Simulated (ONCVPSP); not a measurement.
# An ONCV potential for Zn, from input to tests

Aim: build the potential from the settings below, then test how well it stands in for the atom: other configurations, scattering, ghost states and the plane-wave cutoff that it needs.

Method: ONCVPSP 4.0.1, PBE, scalar-relativistic.

## (1) The design

The settings as typed:

```json
{"element": "zinc (Zn, Z = 30)", "type": "optimised norm-conserving Vanderbilt (ONCV)", "frozen core": "[Ne]", "valence charge": "20", "reference configuration": "3s2 3p6 3d10 4s2", "partial waves": "3s+4s: rc 0.95 bohr, ncon 4, nbas 9, qcut 10.1 1/bohr, 2 projectors; 3p: rc 0.80 bohr, ncon 4, nbas 8, qcut 14.3 1/bohr, 2 projectors, debl 0.4 Ha; 3d: rc 1.30 bohr, ncon 4, nbas 9, qcut 12.9 1/bohr, 1 projector", "local potential": "polynomial inside 0.65 bohr (lpopt 2, dvloc0 2 Ha)", "core correction": "Teter function, fcfact 3.75, rcfact 1.25"}
```

The outer shells as boxes (Hund's rule for the drawing; the calculation is spin-unpolarised):

```
[Ne] core
3s [↑↓]
3p [↑↓][↑↓][↑↓]
3d [↑↓][↑↓][↑↓][↑↓][↑↓]
4s [↑↓]
```

The nodes and maxima of the atom's own shells, from an earlier all-electron run, set the scale for the radii.

All-electron outer shells of the reference configuration (PBE, scalar-relativistic, ld1.x):

```json
{"shell": "2p", "level (eV)": "-1004.03", "outermost node (bohr)": "–", "outermost maximum (bohr)": "0.15"}
{"shell": "3s", "level (eV)": "-129.23", "outermost node (bohr)": "0.28", "outermost maximum (bohr)": "0.59"}
{"shell": "3p", "level (eV)": "-83.40", "outermost node (bohr)": "0.25", "outermost maximum (bohr)": "0.59"}
{"shell": "3d", "level (eV)": "-10.14", "outermost node (bohr)": "–", "outermost maximum (bohr)": "0.57"}
{"shell": "4s", "level (eV)": "-5.98", "outermost node (bohr)": "0.85", "outermost maximum (bohr)": "2.09"}
{"shell": "4p", "level (eV)": "-1.12", "outermost node (bohr)": "0.92", "outermost maximum (bohr)": "3.08"}
```

## (2) Generation

Input file Zn.dat:

```
# ATOM AND REFERENCE CONFIGURATION
# atsym  z   nc   nv     iexc    psfile
  Zn 30.00    3    4        4      upf
#
#   n    l    f
    1    0    2.00
    2    0    2.00
    2    1    6.00
    3    0    2.00
    3    1    6.00
    3    2   10.00
    4    0    2.00
#
# PSEUDOPOTENTIAL AND OPTIMIZATION
# lmax
    2
#
#   l,   rc,      ep,       ncon, nbas, qcut
    0    0.95    0.00    4    9   10.10
    1    0.80    0.00    4    8   14.30
    2    1.30    0.00    4    9   12.90
#
# LOCAL POTENTIAL
# lloc, lpopt,  rc(5),   dvloc0
    4    2    0.65    2.00
#
# VANDERBILT-KLEINMAN-BYLANDER PROJECTORs
# l, nproj, debl
    0    2    3.80
    1    2    0.40
    2    1    1.50
#
# MODEL CORE CHARGE
# icmod, fcfact, rcfact
    3    3.75    1.25
#
# LOG DERIVATIVE ANALYSIS
# epsh1, epsh2, depsh
   -6.00    5.00    0.04
#
# OUTPUT GRID
# rlmax, drl
    6.00    0.01
#
# TEST CONFIGURATIONS
# ncnf
    4
# nvcnf
#   n    l    f
    4
    3    0    2.00
    3    1    6.00
    3    2   10.00
    4    0    1.00
#
    4
    3    0    2.00
    3    1    6.00
    3    2   10.00
    4    0    0.00
#
    4
    3    0    2.00
    3    1    6.00
    3    2    9.00
    4    0    0.00
#
    5
    3    0    2.00
    3    1    6.00
    3    2   10.00
    4    0    0.00
    4    1    1.00
#
```

Started as:

```sh
$ oncvpsp.x < Zn.dat > Zn.out
```

Output in Zn.out (without the consistency checks and plot data):

```text
ONCVPSP  (Optimized Norm-Conservinng Vanderbilt PSeudopotential)
scalar-relativistic version 4.0.1

#   n    l    f        energy (Ha)
    1    0    2.00    -3.5006446E+02
    2    0    2.00    -4.2567923E+01
    2    1    6.00    -3.6897366E+01
    3    0    2.00    -4.7492011E+00
    3    1    6.00    -3.0649849E+00
    3    2   10.00    -3.7265387E-01
    4    0    2.00    -2.1971926E-01

Reference configufation results
  iterations    29
  all-electron total energy (Ha)   -1.79601874D+03

Begin loop to  construct optimized pseudo wave functions
and semi-local pseudopoentials for all angular momenta

Calculating optimized projector #   1

 for l=   0

    Fraction of norm inside rc  0.859528
    Optimizing pswf for qcut=  10.12 a_B^-1,  ecut=  51.18 Ha
    Residual kinetic energy error=  4.21D-04 Ha

    Energy error per electron        Cutoff
         Ha          eV             Ha
         0.01000     0.27211       36.39
         0.00100     0.02721       46.66
         0.00010     0.00272      166.17
         0.00001     0.00027      272.41

Calculating optimized projector #   2

 for l=   0

    Fraction of norm inside rc  0.025755
    Optimizing pswf for qcut=  10.12 a_B^-1,  ecut=  51.18 Ha
    Residual kinetic energy error=  8.19D-05 Ha

    Energy error per electron        Cutoff
         Ha          eV             Ha
         0.01000     0.27211       15.57
         0.00100     0.02721       39.12
         0.00010     0.00272       50.55
         0.00001     0.00027      115.87

WARNING wellstate: negative energy specified for n= 4 l=  1
WARNING scattering state with energy  0.25000000
WARNING will be used for the first projector

   Wellstate for l =  1  n =  4
     eigenvalue =   0.2500
     asymptotic potential =   0.7500
     half-point radius =  3.1844

Calculating optimized projector #   1

 for l=   1

    Fraction of norm inside rc  0.670158
    Optimizing pswf for qcut=  14.28 a_B^-1,  ecut= 102.01 Ha
    Residual kinetic energy error=  2.87D-05 Ha

    Energy error per electron        Cutoff
         Ha          eV             Ha
         0.01000     0.27211       37.21
         0.00100     0.02721       66.47
         0.00010     0.00272       90.85
         0.00001     0.00027      200.48

Calculating optimized projector #   2

 for l=   1

    Fraction of norm inside rc  0.034443
    Optimizing pswf for qcut=  14.28 a_B^-1,  ecut= 102.01 Ha
    Residual kinetic energy error=  3.71D-06 Ha

    Energy error per electron        Cutoff
         Ha          eV             Ha
         0.01000     0.27211       27.92
         0.00100     0.02721       38.49
         0.00010     0.00272       70.81
         0.00001     0.00027       94.39

Calculating optimized projector #   1

 for l=   2

    Fraction of norm inside rc  0.819410
    Optimizing pswf for qcut=  12.91 a_B^-1,  ecut=  83.34 Ha
    Residual kinetic energy error=  1.27D-06 Ha

    Energy error per electron        Cutoff
         Ha          eV             Ha
         0.01000     0.27211       54.27
         0.00100     0.02721       63.78
         0.00010     0.00272       71.35
         0.00001     0.00027       77.32

Construct Vanderbilt / Kleinmman-Bylander projectors

B matrix Hermiticity error, ll=   0
   1   2    5.7827E-04

  Orthonormal projector coefficients  1.6397E+01  3.8057E+00

B matrix Hermiticity error, ll=   1
   1   2    4.6004E-04

  Orthonormal projector coefficients  4.5321E+00  9.0883E-01

Model core correction analysis
  based on d2Exc/dn_idn_j

d2excae - all-electron derivatives

   -4.422430D-02   -4.108143D-02   -3.009841D-02   -1.791750D-03
   -4.108160D-02   -3.956075D-02   -2.971718D-02   -2.123797D-03
   -3.009875D-02   -2.971738D-02   -2.747084D-02   -6.134413D-03
   -1.791628D-03   -2.123548D-03   -6.133193D-03   -3.284590D-02

d2excps - pseudofunction derivatives with no core correction

   -5.016630D-02   -4.273448D-02   -3.110726D-02   -2.341281D-03
   -4.273574D-02   -4.081841D-02   -3.166379D-02   -2.315332D-03
   -3.110770D-02   -3.166393D-02   -2.856801D-02   -6.039612D-03
   -2.341128D-03   -2.315095D-03   -6.038391D-03   -3.287343D-02

rms 2nd derivative error    1.834935E-03

rmatch, rhocmatch    0.3465   74.3235

Teter function model core charge with specified parameters

d2excps - pseudofunction derivatives with core correction

   -4.172914D-02   -3.994202D-02   -3.070589D-02   -1.818037D-03
   -3.994204D-02   -3.926944D-02   -3.128966D-02   -2.146803D-03
   -3.070603D-02   -3.128979D-02   -2.841762D-02   -6.016564D-03
   -1.817912D-03   -2.146557D-03   -6.015342D-03   -3.284100D-02

rms 2nd derivative error    9.847979E-04

Pseudoatom total energy -221.545102

Diagnostic tests using Vanderbilt-Kleinman-Bylander pseudopotentials
  1 or more projectors used as specified by nproj input data

   l    rcore       rmatch      e in        delta e   norm test  slope test

   0   0.9522510   0.9811634  -4.7492011  -0.0000110   1.0002529   1.0002637
   0   0.9522510   0.9811634  -0.2197193   0.0000125   1.0001100   1.0000934

   1   0.8005897   0.8248974  -3.0649849  -0.0000441   1.0002352   1.0003171
   1   0.8005897   0.8248974   0.2500000   0.0001336   1.0005305   1.0005305

   2   1.3075082   1.3472070  -0.3726539  -0.0000040   0.9999964   1.0000097

 Testing for bound ghosts
   n   l    E NL Schr. Eq   E Basis Diag.   E Cutoff

   1   0       -4.749212       -4.749161    385.44
   2   0       -0.219707        0.243549    385.44

   2   1       -3.065029       -3.062127    471.69

   3   2       -0.372658       -0.370237    201.71

 Testing for highly-localized positive-energy ghosts
       l    <radius>/rc     E Basis Diag.   E Cutoff

Test configuration 0

   n   l     f        eae           eps        diff
   1   0  2.0000 -350.06445616
   2   0  2.0000  -42.56792348
   2   1  6.0000  -36.89736575
   3   0  2.0000   -4.74920109   -4.74921213   -1.10D-05
   3   1  6.0000   -3.06498485   -3.06502893   -4.41D-05
   3   2 10.0000   -0.37265387   -0.37265785   -3.98D-06
   4   0  2.0000   -0.21971926   -0.21970675    1.25D-05

    Total energies and differences
      AE_ref= -1.79601874D+03  AE_tst= -1.79601874D+03  dif=  0.00D+00
      PS_ref= -2.21545102D+02  PS_tst= -2.21545102D+02  dif=  3.44D-12
      PSP excitation error= -3.44D-12

Test configuration 1

   n   l     f        eae           eps        diff
   1   0  2.0000 -350.42135238
   2   0  2.0000  -42.91734076
   2   1  6.0000  -37.24740084
   3   0  2.0000   -5.10449800   -5.10447763    2.04D-05
   3   1  6.0000   -3.42081080   -3.42062925    1.82D-04
   3   2 10.0000   -0.72618666   -0.72649457   -3.08D-04
   4   0  1.0000   -0.51441851   -0.51428715    1.31D-04

    Total energies and differences
      AE_ref= -1.79601874D+03  AE_tst= -1.79565534D+03  dif=  3.63D-01
      PS_ref= -2.21545102D+02  PS_tst= -2.21181726D+02  dif=  3.63D-01
      PSP excitation error=  2.50D-05

Test configuration 2

   n   l     f        eae           eps        diff
   1   0  2.0000 -350.83756540
   2   0  2.0000  -43.32207430
   2   1  6.0000  -37.65307431
   3   0  2.0000   -5.51656336   -5.51682462   -2.61D-04
   3   1  6.0000   -3.83325218   -3.83300130    2.51D-04
   3   2 10.0000   -1.13393886   -1.13481378   -8.75D-04

    Total energies and differences
      AE_ref= -1.79601874D+03  AE_tst= -1.79497759D+03  dif=  1.04D+00
      PS_ref= -2.21545102D+02  PS_tst= -2.20504136D+02  dif=  1.04D+00
      PSP excitation error=  1.87D-04

Test configuration 3

   n   l     f        eae           eps        diff
   1   0  2.0000 -351.62881192
   2   0  2.0000  -44.13272502
   2   1  6.0000  -38.46184034
   3   0  2.0000   -6.28704514   -6.29198439   -4.94D-03
   3   1  6.0000   -4.59603184   -4.60014011   -4.11D-03
   3   2  9.0000   -1.86385530   -1.86435920   -5.04D-04

    Total energies and differences
      AE_ref= -1.79601874D+03  AE_tst= -1.79348800D+03  dif=  2.53D+00
      PS_ref= -2.21545102D+02  PS_tst= -2.19013430D+02  dif=  2.53D+00
      PSP excitation error= -9.32D-04

Test configuration 4

   n   l     f        eae           eps        diff
   1   0  2.0000 -350.48922911
   2   0  2.0000  -42.98114399
   2   1  6.0000  -37.31139262
   3   0  2.0000   -5.17234437   -5.17257245   -2.28D-04
   3   1  6.0000   -3.48873551   -3.48860287    1.33D-04
   3   2 10.0000   -0.79188473   -0.79247451   -5.90D-04
   4   1  1.0000   -0.31912637   -0.31903200    9.44D-05

    Total energies and differences
      AE_ref= -1.79601874D+03  AE_tst= -1.79542293D+03  dif=  5.96D-01
      PS_ref= -2.21545102D+02  PS_tst= -2.20949365D+02  dif=  5.96D-01
      PSP excitation error=  7.68D-05
```

It took 2.9 s on 1 thread, shared host.

The projector energies used in the p channel were -3.065, 0.250 Ha; the program set a typed value aside.

Partial waves on a coarse radial grid (AE all-electron, PS pseudo):

| r (bohr) | 3d AE | 3d PS |
| --- | --- | --- |
| 0.065 | 0.0460 | 0.0057 |
| 0.130 | 0.2101 | 0.0426 |
| 0.195 | 0.4280 | 0.1322 |
| 0.260 | 0.6361 | 0.2794 |
| 0.325 | 0.8032 | 0.4714 |
| 0.390 | 0.9218 | 0.6817 |
| 0.455 | 0.9948 | 0.8789 |
| 0.520 | 1.0297 | 1.0350 |
| 0.585 | 1.0351 | 1.1319 |
| 0.650 | 1.0196 | 1.1663 |
| 0.715 | 0.9899 | 1.1462 |
| 0.780 | 0.9514 | 1.0879 |
| 0.845 | 0.9076 | 1.0096 |
| 0.910 | 0.8613 | 0.9270 |
| 0.975 | 0.8143 | 0.8502 |
| 1.040 | 0.7677 | 0.7839 |
| 1.105 | 0.7224 | 0.7279 |
| 1.170 | 0.6788 | 0.6800 |
| 1.235 | 0.6372 | 0.6373 |
| 1.300 | 0.5978 | 0.5978 |
| 1.365 | 0.5607 | 0.5607 |
| 1.430 | 0.5257 | 0.5257 |
| 1.495 | 0.4929 | 0.4929 |
| 1.560 | 0.4621 | 0.4622 |
| 1.625 | 0.4334 | 0.4334 |
| 1.690 | 0.4065 | 0.4065 |

Densities times 4π (e/bohr³); a dash where the program caps the true core:

| r (bohr) | pseudo valence | true core | model core |
| --- | --- | --- | --- |
| 0.065 | 16.85 | – | 259.4 |
| 0.195 | 36.72 | – | 144.9 |
| 0.325 | 68.76 | 109.9 | 41.94 |
| 0.455 | 86.76 | 10.02 | 5.006 |
| 0.585 | 75.05 | 0.8463 | 0.09565 |
| 0.715 | 48.28 | 0.07019 | 0.005795 |
| 0.845 | 25.93 | 0.005795 | 0.0001074 |
| 0.975 | 13.25 | 0.0004878 | 0.0002266 |
| 1.105 | 7.081 | 4.198e-05 | 5.913e-06 |
| 1.235 | 4.067 | 3.67e-06 | 1.115e-05 |
| 1.365 | 2.486 | 2.904e-07 | 0 |
| 1.495 | 1.608 | 0 | 0 |
| 1.625 | 1.097 | 0 | 0 |

## (3) Transferability, from the output's test configurations

Excitation and ionisation energies from 3s2 3p6 3d10 4s2, with the error of the potential.

| valence configuration | charge | ΔE all-electron (eV) | error AE − PS (meV) |
| --- | --- | --- | --- |
| 3s2 3p6 3d10 4s1 | +1 | 9.889 | +0.7 |
| 3s2 3p6 3d10 4s0 | +2 | 28.331 | +5.1 |
| 3s2 3p6 3d9 4s0 | +3 | 68.865 | -25 |
| 3s2 3p6 3d10 4s0 4p1 | +1 | 16.213 | +2.1 |

## (4) Does it scatter like the atom?

Taken from the files of the generation run. The phase is arctan(r·R′/R) of the radial function R, unwrapped, with energies in Ha. A pole is an energy at which the radial function vanishes at the test radius. The pseudo phase is shifted by a multiple of π to meet the all-electron one at the reference energy. Levels narrower than the energy grid can be missing from the poles. The last column is the largest difference on the grid between −0.5 and +0.5 Ha.

```tsv
channel	radius (bohr)	reference (Ha)	poles AE	poles PS	window around the reference with phases within 0.05 rad (Ha)	largest difference near zero (rad)
s	0.96	-0.22	-2.45	-2.45	the whole range	0.000
p	0.81	-3.06	2.38	2.38	the whole range	0.000
d	1.32	-0.37	0.31	0.33	below 1.7	0.009
```

Phases (rad) along the scan:

| E (Ha) | d AE | d PS | p AE | p PS |
| --- | --- | --- | --- | --- |
| -5.96 | 1.295 | 1.295 | -0.143 | -0.143 |
| -5.40 | 1.276 | 1.277 | -0.407 | -0.407 |
| -4.84 | 1.254 | 1.255 | -0.644 | -0.644 |
| -4.28 | 1.226 | 1.228 | -0.838 | -0.838 |
| -3.72 | 1.189 | 1.192 | -0.991 | -0.991 |
| -3.16 | 1.138 | 1.142 | -1.109 | -1.109 |
| -2.60 | 1.060 | 1.066 | -1.201 | -1.201 |
| -2.04 | 0.924 | 0.932 | -1.274 | -1.274 |
| -1.48 | 0.619 | 0.632 | -1.334 | -1.334 |
| -0.92 | -0.243 | -0.231 | -1.384 | -1.384 |
| -0.36 | -1.174 | -1.174 | -1.426 | -1.426 |
| 0.20 | -1.528 | -1.524 | -1.463 | -1.463 |
| 0.76 | -1.709 | -1.696 | -1.495 | -1.495 |
| 1.32 | -1.851 | -1.823 | -1.523 | -1.523 |
| 1.88 | -2.009 | -1.950 | -1.549 | -1.549 |
| 2.44 | -2.236 | -2.110 | -1.573 | -1.573 |
| 3.00 | -2.626 | -2.350 | -1.596 | -1.596 |
| 3.56 | -3.245 | -2.741 | -1.617 | -1.617 |
| 4.12 | -3.809 | -3.287 | -1.638 | -1.638 |
| 4.68 | -4.133 | -3.769 | -1.658 | -1.658 |

## (5) Convergence and ghost test

Read off the output, the cutoffs (Ha) at which the residual kinetic energy of the hardest occupied pseudo-wave falls to 1 and 0.1 mHa per electron: 66 Ha and 166 Ha.

The program's own ghost test: no bound ghost flagged; no localised positive-energy state flagged.

Cutoff (Ha) at which the first wave of each channel reaches a given error (Ha per electron):

| error | s | p | d |
| --- | --- | --- | --- |
| 1.0e-02 | 36.4 | 37.2 | 54.3 |
| 3.2e-03 | 41.6 | 42.5 | 59.3 |
| 1.0e-03 | 46.7 | 66.5 | 63.8 |
| 3.2e-04 | 55.2 | 80.7 | 67.8 |
| 1.0e-04 | 166.2 | 90.9 | 71.3 |
| 3.2e-05 | 249.9 | 101.2 | 74.3 |
| 1.0e-05 | 272.4 | 200.5 | 77.3 |

## (6) Results

| quantity | value |
| --- | --- |
| cutoffs for 1 and 0.1 mHa per electron, occupied waves | 66 Ha and 166 Ha |
| bound ghosts | none found |
| GHOST(+) flags | none at low energy |
| largest test error (AE − PS) | -25 meV, for 3s2 3p6 3d9 4s0 |
| largest phase difference near zero energy, channels read | 0.009 rad |
| rms error of d²Exc/dn², without and with the model core | 1.83 and 0.98 mHa |
| projector energies reset by the program | p: -3.065, 0.250 Ha |

What this shows: The worst unpolarised test, 3s2 3p6 3d9 4s0, is off by 25 meV on 68.9 eV; by total energies transferability rates as fair. That test lies far up in energy; among those under 40 eV, nearer to bonding, the largest error is 5.1 meV. It counts as very hard, with 66 Ha needed at the looser tolerance. It is free of bound ghosts as far as tested. Near zero energy the phases of the channels with partial waves agree within 0.009 rad. All of this concerns the isolated atom, not yet a solid.
